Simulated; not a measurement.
# Cs2Rh3: a trial structure relaxed, part 3 of 3

Aim: relax a trial structure of Cs2Rh3 and see where it ends.

DFT PBE, scalar-relativistic, plane waves, PAW. The steps go on from the part before.

**4. Spin check on a coarse mesh**

Input file input.yaml:

```yaml
crystal:
  lattice:
    - [5.1034266034, 0.0, 0.0]
    - [0.0, 5.1034266034, 0.0]
    - [0.0, 0.0, 5.1034266034]
  atoms:
    - { symbol: Cs, position: [0.5, 0.5, 0.5] }
    - { symbol: Cs, position: [0.0, 0.0, 0.0] }
    - { symbol: Rh, position: [0.5, 0.0, 0.0], spin: 1.0 }
    - { symbol: Rh, position: [0.0, 0.5, 0.0], spin: 1.0 }
    - { symbol: Rh, position: [0.0, 0.0, 0.5], spin: 1.0 }
basis:
  ecutwfc: 420
kpoints:
  mp_grid: { grid: [4, 4, 4] }
hamiltonian:
  xc: pbe
scf:
  occupations: { method: gaussian, width: 0.1 }
  lower_state_search: "off"
output:
  forces: true
  stress: true
  eigenvalues: true
  populations: true
magnetization:
  spin_polarized: true
```

Command:

```
$ dft run input.yaml --threads 1 --pin off --max-ram 2560MiB --backend cpu --events-out ev --progress --plain --runs-dir out
```

The log of the run, shortened:

```text
[...]
SCF converged after 17 iterations
Magnetization: 0.4033 μB (34.7016 up, 34.2984 down)
Absolute magnetization: 0.4977 μB (∫|ρ↑−ρ↓|, with the PAW one-centre terms)
Spin contamination: 0.0056 ħ² per cell (⟨S²⟩ above its minimum at these occupations)
[...]
        0.000000       0.057339       0.000000
        0.000000       0.000000       0.057339
  P = ⅓ Tr σ = 0.0573 GPa (0.573 kbar)
--- Band table (eV; the first three rows and the last of 20) ---
[...]
--- Löwdin populations: 5 sites ---
  site symbol       q [e]    m [muB]
     0     Cs      8.3607    -0.0085
     1     Cs      7.4311    -0.0016
     2     Rh     17.4249     0.1462
     3     Rh     17.4249     0.1462
     4     Rh     17.4249     0.1462
  spilling = 0.013528 (of n_electrons = 69.000000)
```

It took 9.3 s on 1 thread of Intel Xeon Platinum 8488C (Sapphire Rapids), shared host; peak memory 0.47 GiB.

Site by site:

| atom | moment in the atom's sphere (μB) | Löwdin electrons |
| --- | --- | --- |
| Cs1 | -0.01 | 8.36 |
| Cs2 | 0.00 | 7.43 |
| Rh3 | 0.14 | 17.42 |
| Rh4 | 0.14 | 17.42 |
| Rh5 | 0.14 | 17.42 |

The Löwdin counts miss 0.93 of the 69 electrons, which the atomic orbitals do not span, so they are no charges.

The same cell is solved with trial moments on Rh. The largest site moment that stays is 0.14 μB and the cell's total 0.40 μB. The workflow keeps spin only above 0.25 μB on a site, so the next run goes without spin, although a moment survived, so a magnetic state may lie a little lower.

**5. Relaxation on the finer mesh**

The end of the coarse run is made exact in the group found at a tolerance of 0.06 Å and reduced to its primitive cell.

Input file input.yaml:

```yaml
crystal:
  lattice:
    - [5.1034266034, 0.0, 0.0]
    - [0.0, 5.1034266034, 0.0]
    - [0.0, 0.0, 5.1034266034]
  atoms:
    - { symbol: Cs, position: [0.5, 0.5, 0.5] }
    - { symbol: Cs, position: [0.0, 0.0, 0.0] }
    - { symbol: Rh, position: [0.5, 0.0, 0.0] }
    - { symbol: Rh, position: [0.0, 0.5, 0.0] }
    - { symbol: Rh, position: [0.0, 0.0, 0.5] }
basis:
  ecutwfc: 420
kpoints:
  mp_grid: { grid: [8, 8, 8] }
hamiltonian:
  xc: pbe
scf:
  occupations: { method: gaussian, width: 0.1 }
output:
  forces: true
  stress: true
  eigenvalues: true
relax:
  adjacent_minimum: "off"
  f_tol: 0.01
  max_steps: 80
  cell: { stress_tol: 0.05 }
```

Command:

```
$ dft run input.yaml --threads 1 --pin off --max-ram 2560MiB --backend cpu --events-out ev --progress --plain --runs-dir out
```

The log of the run:

```text
Warning: RAYON_NUM_THREADS=1 ignored (pool sized by the plan → 1); use --threads N
Engine: dft, x86_64-unknown-linux-gnu
Pseudopotentials: kind: paw
Pseudopotential: Cs, paw, valence charge 9, recommended cutoff 420 eV (normal), Cs.paw
Pseudopotential: Rh, paw, valence charge 17, recommended cutoff 420 eV (normal), Rh.paw
Functional definition: PBE
  parameter kappa = 0.804
  parameter beta = 0.06672455060314922
  exchange = pbe_x(kappa = kappa, mu = beta*pi^2/3)
  correlation = pbe_c(beta = beta)
Crystal: 5 atoms, lattice volume = 132.919 Å³
Basis set: ecut = 420 eV, 2553 PW (Γ), exchange–correlation on 72×72×72 points (8 copies of the dense FFT grid, shifted against one another)
Bands: 42, of which v1, the nominal top of the filled ones, is band 35 counted from 1 (34 counted from 0)
Symmetry: 48 space group operations
Space group: Pm-3m (ITA 221), of the structure as read, at distance tolerance 5.1e-5 Å
k-points: 35 of 512
Non-local potential: Cs, projectors of the file, l = 0: 3, l = 1: 2, l = 2: 2, l = 3: 2
Non-local potential: Rh, projectors of the file, l = 0: 3, l = 1: 2, l = 2: 2, l = 3: 1
PAW form: soft (Blöchl's): semilocal exchange-correlation on the pseudo side does not see the compensation charge
PAW one-centre angular grid: Cs, 194 points (default); XC on 64 Gauss nodes
PAW one-centre angular grid: Rh, 590 points (default); XC on 64 Gauss nodes
Initial density: superposition of atomic densities (neutral atoms: chi_scale 0, normalization atom), corrected by the library's trained network
Initial wavefunctions: pseudopotential atomic-orbital guess
Functional: x = pbe(κ = 0.804, μ = 0.2195149727645171), c = pbe(β = 0.06672455060314922)
SCF iter   1: F=—  HF=-30542.699972 eV  |F-HF|=—  |Δ(HF+E_count)|=         —  Δρ=4.17e-2  dr2=3.88e0  ethr=1.77e-3  ⟨swp⟩=7.3  Hψ=6305  notcnv=0
preconditioner: auto → LDOS  [metal: Δε(μ)=0.025 eV  Ē_g=6.262 eV  σ=0.100 eV  W_gap=0.14  n_scr=26 (ndim 8)  ℏωp=20.6 eV  f_vac=0.010  D(μ)=8.80/eV (n_scr^D=80)  β→1.0]
SCF iter   2: F=—  HF=-30541.809867 eV  |F-HF|=—  |Δ(HF+E_count)|=   8.90e-1  Δρ=1.92e-2  dr2=4.02e-1  ethr=1.77e-3  ⟨swp⟩=3.0  Hψ=3011  notcnv=0  defer=38
preconditioner: auto → Kerker (q_TF=auto, 2.446 Å⁻¹)  [metal: Δε(μ)=0.063 eV  Ē_g=7.083 eV  σ=0.100 eV  W_gap=0.33  n_scr=26 (ndim 8)  ℏωp=21.1 eV  f_vac=0.001  D(μ)=5.08/eV (n_scr^D=32)  β→0.5]
SCF iter   3: F=—  HF=-30541.789770 eV  |F-HF|=—  |Δ(HF+E_count)|=   2.01e-2  Δρ=6.67e-3  dr2=8.43e-2  ethr=5.83e-4  ⟨swp⟩=2.0  Hψ=2236  notcnv=0  defer=38
SCF iter   4: F=—  HF=-30541.778097 eV  |F-HF|=—  |Δ(HF+E_count)|=   1.17e-2  Δρ=2.54e-3  dr2=1.34e-2  ethr=1.22e-4  ⟨swp⟩=1.6  Hψ=1793  notcnv=0  defer=38
SCF iter   5: F=—  HF=-30541.775596 eV  |F-HF|=—  |Δ(HF+E_count)|=   2.50e-3  Δρ=6.43e-4  dr2=9.18e-4  ethr=1.94e-5  ⟨swp⟩=2.0  Hψ=1986  notcnv=0  defer=38
SCF iter   6: F=—  HF=-30541.775523 eV  |F-HF|=—  |Δ(HF+E_count)|=   7.22e-5  Δρ=1.33e-4  dr2=6.89e-5  ethr=1.33e-6  ⟨swp⟩=2.0  Hψ=2078  notcnv=0  defer=38
SCF iter   7: F=—  HF=-30541.775562 eV  |F-HF|=—  |Δ(HF+E_count)|=   3.87e-5  Δρ=5.97e-5  dr2=1.02e-5  ethr=9.98e-8  ⟨swp⟩=2.3  Hψ=1937  notcnv=0  defer=38
SCF iter   8: F=—  HF=-30541.775561 eV  |F-HF|=—  |Δ(HF+E_count)|=   1.18e-6  Δρ=1.05e-5  dr2=2.13e-7  ethr=1.48e-8  ⟨swp⟩=2.0  Hψ=1833  notcnv=0  defer=38
SCF iter   9: F=-30541.775561 eV  HF=-30541.775561 eV  |F-HF|=6.52e-9  |Δ(HF+E_count)|=   8.78e-9  Δρ=4.02e-6  dr2=3.10e-8  ethr=1.45e-10  ⟨swp⟩=10.7  Hψ=6340  notcnv=0
SCF 1 converged in 9 iterations: F = -30541.775561 eV  dr2 = 3.10e-8
relax step   1: F+E_penalty+E_count = -30541.77556104 eV  Δ(F+E_penalty+E_count) = +0.000e0 eV  max|allowed force component| = 1.830e-28 eV/Å  Δτ_max = 0.0000 Å  P = -0.125 GPa  Ω = 132.919 Å³  (9 SCF iters, dr2 threshold 1.00e-7 eV, accepted)
Crystal: 5 atoms, lattice volume = 132.577 Å³
Initial density: handed on by an earlier stage of this run
Initial wavefunctions: those handed on with the density
iter 1 solved again at ethr=2.49e-8 eV; its pass at ethr=3.10e-3 eV (dr2=1.72e-5 eV) is discarded
SCF iter   1: F=—  HF=-30541.775736 eV  |F-HF|=—  |Δ(HF+E_count)|=         —  Δρ=1.69e-4  dr2=3.62e-5  ethr=2.49e-8  ⟨swp⟩=3.0  Hψ=7057  notcnv=0
eigensolver tolerance schedule calibrated: the retry pair's looser diagonalisation under-reported the residual by θ = 0.53 (0.10/decade); ethr = c·dr2/N_el runs at the constant in force after the calibration composes with the one it found (an armed cap, an earlier calibration), c = 9.4e-2
preconditioner: auto → Kerker (q_TF=auto, 2.447 Å⁻¹)  [metal: Δε(μ)=0.079 eV  Ē_g=7.053 eV  σ=0.100 eV  W_gap=0.42  n_scr=26 (ndim 8)  ℏωp=21.1 eV  f_vac=0.000  D(μ)=5.49/eV (n_scr^D=32)]
SCF iter   2: F=—  HF=-30541.775769 eV  |F-HF|=—  |Δ(HF+E_count)|=   3.28e-5  Δρ=7.46e-5  dr2=8.77e-6  ethr=2.49e-8  ⟨swp⟩=2.7  Hψ=2445  notcnv=0
SCF iter   3: F=—  HF=-30541.775767 eV  |F-HF|=—  |Δ(HF+E_count)|=   2.39e-6  Δρ=1.65e-5  dr2=6.03e-7  ethr=1.19e-8  ⟨swp⟩=2.2  Hψ=1776  notcnv=0
iter 4 did not close the SCF: its close was put off for the readings that it lacked (scf_convergence_deferred on its scf_iter line)
SCF iter   4: F=-30541.775766 eV  HF=-30541.775766 eV  |F-HF|=7.59e-9  |Δ(HF+E_count)|=   2.18e-7  Δρ=4.03e-6  dr2=2.44e-8  ethr=8.19e-10  ⟨swp⟩=2.3  Hψ=2059  notcnv=0
iter 5 did not close the SCF: its close was put off for the readings that it lacked (scf_convergence_deferred on its scf_iter line)
SCF iter   5: F=-30541.775766 eV  HF=-30541.775766 eV  |F-HF|=4.85e-9  |Δ(HF+E_count)|=   2.02e-9  Δρ=1.67e-6  dr2=8.44e-9  ethr=3.31e-11  ⟨swp⟩=2.5  Hψ=2117  notcnv=0
SCF iter   6: F=-30541.775766 eV  HF=-30541.775766 eV  |F-HF|=6.91e-10  |Δ(HF+E_count)|=  5.71e-10  Δρ=5.11e-7  dr2=1.10e-9  ethr=1.15e-11  ⟨swp⟩=2.0  Hψ=3983  notcnv=0
SCF 2 converged in 6 iterations: F = -30541.775766 eV  dr2 = 1.10e-9
relax step   2: F+E_penalty+E_count = -30541.77576645 eV  Δ(F+E_penalty+E_count) = -2.054e-4 eV  max|allowed force component| = 2.435e-29 eV/Å  Δτ_max = 0.0000 Å  P = -0.007 GPa  Ω = 132.577 Å³  energy of the carried Pulay correction = +6.392e-5 eV  (6 SCF iters, dr2 threshold 3.90e-8 eV, accepted)
Initial wavefunctions: pseudopotential atomic-orbital guess (no wavefunctions were taken with the density)
iter 1 solved again at ethr=3.35e-6 eV; its pass at ethr=3.10e-3 eV (dr2=2.31e-3 eV) is discarded
SCF iter   1: F=—  HF=-30541.775661 eV  |F-HF|=—  |Δ(HF+E_count)|=         —  Δρ=6.09e-6  dr2=1.24e-8  ethr=3.35e-6  ⟨swp⟩=2.9  Hψ=9265  notcnv=0
eigensolver tolerance schedule: the retry pair's looser diagonalisation over-reported the residual by 186701.59 of it (diagonalisation noise at an unbounded share of the residual, at the tolerance the schedule requests for it); recorded, not acted on — ethr = c·dr2/N_el stays at c = 1.0e-1
preconditioner: auto → Kerker (q_TF=auto, 2.447 Å⁻¹)  [metal: Δε(μ)=0.078 eV  Ē_g=7.054 eV  σ=0.100 eV  W_gap=0.42  n_scr=26 (ndim 8)  ℏωp=21.1 eV  f_vac=0.000  D(μ)=5.49/eV (n_scr^D=32)]
SCF iter   2: F=—  HF=-30541.775696 eV  |F-HF|=—  |Δ(HF+E_count)|=   3.45e-5  Δρ=3.47e-6  dr2=3.64e-9  ethr=1.80e-11  ⟨swp⟩=3.7  Hψ=4145  notcnv=0
SCF iter   3: F=—  HF=-30541.775696 eV  |F-HF|=—  |Δ(HF+E_count)|=  7.24e-10  Δρ=1.74e-6  dr2=1.17e-9  ethr=5.27e-12  ⟨swp⟩=2.0  Hψ=2668  notcnv=0
SCF iter   4: F=—  HF=-30541.775696 eV  |F-HF|=—  |Δ(HF+E_count)|=  3.60e-10  Δρ=2.34e-7  dr2=1.47e-10  ethr=1.69e-12  ⟨swp⟩=2.6  Hψ=2505  notcnv=0
iter 5 did not close the SCF: its close was put off for the readings that it lacked (scf_convergence_deferred on its scf_iter line)
SCF iter   5: F=-30541.775696 eV  HF=-30541.775696 eV  |F-HF|=2.91e-11  |Δ(HF+E_count)|=  3.64e-12  Δρ=9.16e-8  dr2=4.25e-11  ethr=1.00e-12  ⟨swp⟩=1.0  Hψ=1470  notcnv=0
iter 6 did not close the SCF: its close was put off for the readings that it lacked (scf_convergence_deferred on its scf_iter line)
SCF iter   6: F=-30541.775696 eV  HF=-30541.775696 eV  |F-HF|=7.28e-12  |Δ(HF+E_count)|=  1.46e-11  Δρ=7.38e-8  dr2=3.45e-12  ethr=1.00e-12  ⟨swp⟩=1.0  Hψ=1470  notcnv=0
iter 7 did not close the SCF: its close was put off for the readings that it lacked (scf_convergence_deferred on its scf_iter line)
SCF iter   7: F=-30541.775696 eV  HF=-30541.775696 eV  |F-HF|=3.64e-12  |Δ(HF+E_count)|=  3.64e-12  Δρ=4.59e-8  dr2=1.03e-12  ethr=1.00e-12  ⟨swp⟩=1.0  Hψ=1470  notcnv=0
iter 8 did not close the SCF: its close was put off for the readings that it lacked (scf_convergence_deferred on its scf_iter line)
SCF iter   8: F=-30541.775696 eV  HF=-30541.775696 eV  |F-HF|=3.64e-12  |Δ(HF+E_count)|=  1.09e-11  Δρ=2.43e-8  dr2=2.67e-13  ethr=1.00e-12  ⟨swp⟩=1.0  Hψ=1470  notcnv=0
SCF iter   9: F=-30541.775696 eV  HF=-30541.775696 eV  |F-HF|=0.00e0  |Δ(HF+E_count)|=  1.46e-11  Δρ=7.99e-9  dr2=2.66e-14  ethr=1.00e-12  ⟨swp⟩=1.1  Hψ=3085  notcnv=0
SCF 3 converged in 9 iterations: F = -30541.775696 eV  dr2 = 2.66e-14
relax step   3: F+E_penalty+E_count = -30541.77569564 eV  Δ(F+E_penalty+E_count) = +7.081e-5 eV  max|allowed force component| = 2.238e-29 eV/Å  Δτ_max = 0.0000 Å  P = -0.007 GPa  Ω = 132.577 Å³  stress off target by 6.82e-3 GPa  SCF on the basis re-selected at this cell (its energy is not comparable with the rows above)  (9 SCF iters)
basis re-selected at this cell: Δ(F+E_penalty+E_count) = +7.081e-5 eV, ΔP = +0.001 GPa vs the last step (what re-selecting the basis moved, of the pressure what is left beyond the Pulay correction that the steps carried, after the strain that the cell walked since its last selection, with what the two solves' SCF thresholds leave and, on support functions, any second-order correction that the steps lacked; it is no measure of the basis error at this ecutwfc). This SCF's stress stands 6.82e-3 GPa from its target on what of the cell is left free (relax.cell.stress_tol is 5.00e-2 GPa) and its largest allowed force component is 2.24e-29 eV/Å (relax.f_tol is 1.00e-2 eV/Å): within both
SCF converged after 9 iterations
Free energy (F): -30541.775696 eV
Harris-Foulkes:  -30541.775696 eV  (|F-HF|=0.00e0)
Internal energy: -30541.748234 eV  (E = F + TS)
E sigma→0 (E₀):  -30541.761965 eV
Entropy (-TS):   -0.027461 eV (-5.492 meV/atom)
Fermi energy:    10.807041 eV
--- Per-component energies (eV) ---
  E_band       = -753.520050
  E_kinetic    = 2034.692555
  E_local      = -8410.314156  (includes V_loc(G=0)·N_el)
  E_nonlocal   = 1147.795271
  E_hartree    = 3218.490836
  E_xc         = -1013.913652
  E_vxc        = -1088.410005  (∫ρ·V_xc dr)
  E_paw        = -20906.985143  (= ΣΔE_a)
  E_vpaw       = -874.268123  (= ΣTr[D̂ρ^β])
  E_aug_tail   = 0.002730  (compensation charges beyond the density's cutoff)
  E_ewald      = -6611.516675
  E_smearing   = -0.027461  (= −TS)
  E_closure    = -0.000000  (closes the sum)
  Σ components = -30541.775696   (vs F -30541.775696, Δ=0.00e0)
--- Forces (eV/Å), atoms counted from 1 ---
  atom   1  Cs    -0.00000000    -0.00000000     0.00000000
  atom   2  Cs     0.00000000     0.00000000    -0.00000000
  atom   3  Rh    -0.00000000    -0.00000000     0.00000000
  atom   4  Rh    -0.00000000    -0.00000000    -0.00000000
  atom   5  Rh     0.00000000    -0.00000000     0.00000000
  max |Σ_I F_I| component: 1.92e-29 eV/Å
--- Stress (GPa, compression-positive) ---
       -0.006821       0.000000      -0.000000
        0.000000      -0.006821       0.000000
       -0.000000       0.000000      -0.006821
  P = ⅓ Tr σ = -0.0068 GPa (-0.068 kbar)
--- Band table (eV; the first three rows and the last of 35) ---
  k-point 0: bands = ["-66.0707", "-66.0685", "-66.0685", "-34.4988", "-34.4988", "-34.4988", "-33.8783", "-33.8783", "-33.8783", "-33.8759", "-33.8759", "-33.8759", "-12.0011", "-10.1877", "1.1828", "1.1828", "1.1828", "2.9497", "2.9497", "2.9497", "7.9634", "7.9634", "7.9634", "8.2765", "8.4013", "8.4013", "9.1118", "9.1118", "10.1687", "10.1687", "10.1687", "10.4652", "10.4652", "10.4652", "10.8553", "10.9457", "12.9362", "12.9362", "15.9165", "15.9165", "15.9165", "17.1350"]
  k-point 1: bands = ["-66.0706", "-66.0686", "-66.0685", "-34.4988", "-34.4988", "-34.4987", "-33.8784", "-33.8782", "-33.8782", "-33.8760", "-33.8760", "-33.8759", "-11.9842", "-10.1868", "1.0118", "1.1751", "1.1751", "2.8860", "2.9363", "2.9363", "7.9774", "8.0635", "8.0635", "8.4077", "8.4094", "8.6527", "9.1720", "9.1721", "10.1459", "10.2016", "10.2016", "10.4068", "10.4068", "10.4653", "10.9012", "10.9418", "12.8397", "12.9517", "15.6924", "15.6924", "15.9046", "16.3547"]
  k-point 2: bands = ["-66.0704", "-66.0688", "-66.0685", "-34.4987", "-34.4987", "-34.4986", "-33.8785", "-33.8780", "-33.8780", "-33.8763", "-33.8763", "-33.8760", "-11.9430", "-10.1847", "0.6323", "1.1564", "1.1564", "2.7491", "2.9052", "2.9052", "8.0123", "8.3315", "8.3315", "8.4267", "8.7179", "9.1559", "9.3338", "9.3438", "10.0898", "10.2384", "10.2384", "10.2865", "10.2865", "10.4655", "10.7697", "11.1584", "12.7395", "13.0005", "15.1668", "15.1668", "15.4144", "15.9304"]
  k-point 34: bands = ["-66.0693", "-66.0693", "-66.0693", "-34.5303", "-34.4824", "-34.4824", "-33.8853", "-33.8853", "-33.8853", "-33.8690", "-33.8690", "-33.8690", "-11.6451", "-10.1694", "0.0318", "0.0318", "0.0318", "2.7150", "2.7150", "2.7150", "8.8819", "8.8819", "8.8819", "9.3638", "9.3638", "9.3638", "9.4532", "10.4547", "10.4547", "10.6748", "10.6748", "10.6748", "11.2043", "11.2043", "11.2043", "12.4242", "12.4242", "12.4242", "14.3479", "14.3479", "14.3479", "15.3421"]
--- Relaxed structure (2 steps of the walk, 2 accepted, 1 SCFs on fresh bases) ---
  F+E_penalty+E_count = -30541.77569564 eV   max|allowed force component| = 2.238e-29 eV/Å   (the final SCF, on the basis selected at the relaxed cell)
  cell:  # Å, volume = 132.5773 Å³
    - [5.099055576317521, 0.0, -1.6049416203226962e-35]
    - [0.0, 5.099055576317521, -2.407412430484045e-35]
    - [-1.6049416203226962e-35, -2.407412430484045e-35, 5.099055576317521]
  atoms:
    - { symbol: Cs, position: [0.5, 0.5, 0.5] }
    - { symbol: Cs, position: [-1.1006909881660858e-35, -1.4466224415897128e-35, -2.5158651158081958e-36] }
    - { symbol: Rh, position: [0.5, -3.176279708707848e-35, 3.7737976737122954e-36] }
    - { symbol: Rh, position: [2.8303482552842203e-35, 0.5, 6.2896627895204946e-37] }
    - { symbol: Rh, position: [2.515865115808197e-35, 5.975179650044465e-36, 0.5] }
```

Wall time 29 s (1 thread of Intel Xeon Platinum 8488C (Sapphire Rapids), shared host); peak memory 0.51 GiB.

Relaxation path:

| step | E - E(step 1) (eV/cell) | largest force component (eV/Å) | pressure (GPa) | volume (Å³) |
| --- | --- | --- | --- | --- |
| 1 | 0.0000 | 0.0000 | -0.12 | 132.92 |
| 2 | -0.0002 | 0.0000 | -0.01 | 132.58 |
| 3 | -0.0001 | 0.0000 | -0.01 | 132.58 |

Step 1 is the start. Step 3 repeats the geometry before it on a plane-wave basis chosen anew for that cell, so its energy need not be comparable with the rows above.

|  | before | after | change |
| --- | --- | --- | --- |
| a (Å) | 5.103 | 5.099 | -0.1 % |
| b (Å) | 5.103 | 5.099 | -0.1 % |
| c (Å) | 5.103 | 5.099 | -0.1 % |
| volume (Å³/atom) | 26.58 | 26.52 | -0.3 % |
| shortest distance (Å) | 2.552 | 2.550 | -0.1 % |
| space group (0.01 Å) | Pm-3m | Pm-3m | same |

Forces and stress were held to the start's 48 operations: a distortion of lower symmetry was not tested.

**6. Variant: scf.algorithm direct_min**

Input file input.yaml:

```yaml
crystal:
  lattice:
    - [5.0990555763, 0.0, 0.0]
    - [0.0, 5.0990555763, 0.0]
    - [0.0, 0.0, 5.0990555763]
  atoms:
    - { symbol: Cs, position: [0.5, 0.5, 0.5] }
    - { symbol: Cs, position: [0.0, 0.0, 0.0] }
    - { symbol: Rh, position: [0.5, 0.0, 0.0] }
    - { symbol: Rh, position: [0.0, 0.5, 0.0] }
    - { symbol: Rh, position: [0.0, 0.0, 0.5] }
basis:
  ecutwfc: 420
kpoints:
  mp_grid: { grid: [8, 8, 8] }
hamiltonian:
  xc: pbe
scf:
  occupations: { method: gaussian, width: 0.1 }
  algorithm: direct_min
output:
  forces: true
  eigenvalues: true
  stress: true
```

Command:

```
$ dft run input.yaml --threads 1 --pin off --max-ram 2560MiB --backend cpu --events-out ev --progress --plain --runs-dir out
```

The log of the run, shortened:

```text
Warning: RAYON_NUM_THREADS=1 ignored (pool sized by the plan → 1); use --threads N
[...]
Pseudopotentials: kind: paw
Pseudopotential: Cs, paw, valence charge 9, recommended cutoff 420 eV (normal), Cs.paw
Pseudopotential: Rh, paw, valence charge 17, recommended cutoff 420 eV (normal), Rh.paw
Functional definition: PBE
[...]
Crystal: 5 atoms, lattice volume = 132.577 Å³
[...]
  atom   2  Cs     0.00000000    -0.00000000     0.00000000
  atom   3  Rh     0.00000000    -0.00000000    -0.00000000
  atom   4  Rh     0.00000000    -0.00000000     0.00000000
  atom   5  Rh     0.00000000     0.00000000     0.00000000
[...]
--- Stress (GPa, compression-positive) ---
       -0.006821       0.000000       0.000000
       -0.000000      -0.006821       0.000000
        0.000000       0.000000      -0.006821
  P = ⅓ Tr σ = -0.0068 GPa (-0.068 kbar)
--- Band table (eV; the first three rows and the last of 35) ---
[...]
```

Run time: 38 s. Hardware: 1 thread of Intel Xeon Platinum 8488C (Sapphire Rapids), shared host; peak memory 0.73 GiB.

| run | ending | energy change | pressure (GPa) | gap (eV) | force (eV/Å) | cycles | time |
| --- | --- | --- | --- | --- | --- | --- | --- |
| step 5 | converged | 0 | 0.0 | 0.00 | 0.00 | - | 29 s |
| variant | converged | 0.0 meV/atom | 0.0 | 0.00 | 0.00 | 8 | 38 s |

With the changed solver the energy agrees within 0.5 meV/atom.

**7. Results**

What follows sums up all 3 parts. Changes of volume or cell count from the first structure of part 1.

```
                              quantity                                                                      value
symmetry at the end (tolerance 0.05 Å)                                                space group Pm-3m (No. 221)
                     conventional cell  a = 5.099 Å, b = 5.099 Å, c = 5.099 Å, α = 90.00°, β = 90.00°, γ = 90.00°
                                volume                                                              26.52 Å³/atom
              energy over the elements                                                              +1.69 eV/atom
                       gap on the mesh                                                               none (metal)
```

What this shows: The space group Pm-3m (No. 221) is kept, and the volume per atom shrinks by 26.1 % from the first guess. With a positive formation energy it can't be a ground state. No finished test with a distortion of lower symmetry is shown, so the end may be a saddle point. Other magnetic orders were not searched.
